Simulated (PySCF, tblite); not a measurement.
# C3H8BNO2: geometry, infrared bands and NMR shifts

Wanted: the infrared bands and NMR shifts of C3H8BNO2 (`C=NB(OC)OC`), by calculation.

Programs: tblite 0.8.0 and PySCF 2.14.0, with density-fitted response routines of our own. Each step states its level of theory. These are calculated values for one molecule in the gas phase, unless marked as measured. Atoms count from 0, in the outputs and in this text.

## Step 1: The starting structure

15 atoms, charge 0, multiplicity 1; geometry from: force field or distance geometry start.

Bonds of the start (Å): C0–N1 1.30, N1–B2 1.51, B2–O3 1.47, O3–C4 1.41, B2–O5 1.48, O5–C6 1.40, C0–H7 1.10, C0–H8 1.08, C4–H9 1.11, C4–H10 1.12, C4–H11 1.12, C6–H12 1.13, C6–H13 1.11, C6–H14 1.10.

## Step 2: Relaxing the molecule with GFN2-xTB

What the job is given:

```
{"job": {"kind": "relax", "xc": "GFN2-xTB", "basis": "xTB"}, "charge": 0, "multiplicity": 1}
C      2.341000    -1.157100     0.089800
N      1.081600    -1.099900     0.395800
B      0.130200    -0.323500    -0.474300
O     -0.795600    -1.147900    -1.261000
C     -2.036600    -1.035100    -0.608200
O     -0.510500     0.826000     0.207900
C      0.147000     2.029200    -0.054700
H      2.674500    -0.618000    -0.813200
H      3.065700    -1.700400     0.684200
H     -2.644800    -1.956500    -0.661000
H     -2.556000    -0.187800    -1.122200
H     -1.851100    -0.702500     0.448200
H     -0.530900     2.880600     0.231000
H      0.407700     2.142400    -1.126000
H      1.073500     2.058400     0.536100
```

The run is started by

```sh
$ OMP_NUM_THREADS=1 python probes_run.py task.json out
```

This one command runs all jobs of the session in turn.

**Question.** This job is followed by: GFN2-xTB harmonic vibrations, gas phase; GIAO PBE0/pcSseg-1 NMR shielding, non-relativistic, gas phase. Predict these results of the whole session: strongest single infrared mode (GFN2-xTB); zero-point energy (GFN2-xTB); 13C shifts against TMS (PBE0/pcSseg-1, means over atoms taken as alike); 1H shifts against TMS (PBE0/pcSseg-1, means over atoms taken as alike); 15N shifts against NH3 (PBE0/pcSseg-1); 11B shifts against BF3·OEt2 (PBE0/pcSseg-1); 17O shifts against H2O (PBE0/pcSseg-1, means over atoms taken as alike); surface potential, least and greatest.

**Answer**, as computed:

| quantity | value |
| --- | --- |
| strongest single infrared mode (GFN2-xTB) | 1237 cm⁻¹, 601 km/mol |
| zero-point energy (GFN2-xTB) | 72.4 kcal/mol |
| 13C shifts against TMS (PBE0/pcSseg-1, means over atoms taken as alike) | 161.0, 54.3 ppm |
| 1H shifts against TMS (PBE0/pcSseg-1, means over atoms taken as alike) | 8.46, 8.20, 3.80 ppm |
| 15N shifts against NH3 (PBE0/pcSseg-1) | 432.3 ppm |
| 11B shifts against BF3·OEt2 (PBE0/pcSseg-1) | 21.9 ppm |
| 17O shifts against H2O (PBE0/pcSseg-1, means over atoms taken as alike) | 69.7 ppm |
| surface potential, least and greatest | -1.55 V and 0.85 V |

What this shows: The optimisation took 77 steps and gained 1.970 eV; among the close pairs (by a distance rule), B2–O5 changed most, from 1.482 to 1.368 Å. No mode is imaginary among the 39: a minimum at this level. The strongest single mode, at 1237 cm⁻¹, moves mainly B2. GFN2-xTB is a fitted tight-binding method: band positions and strengths are rough. Its intensities can rank the bands wrongly. At PBE0/pcSseg-1: The widest tensor belongs to N1: span 776 ppm, with a paramagnetic part of -496 ppm. At PBE0/pcSseg-1, counted by nearest atom on the grid, the HOMO lies on N1 58 %; H7, H8 about 9 % each, the LUMO on C0 36 %; N1 34 %.

Wall-clock with 15 atoms in the input: PBE0/pcSseg-1 NMR shielding in PySCF, 38 s, on one thread of AMD EPYC 7R43. Time covers all that its run computed. The hosts were shared with other jobs.
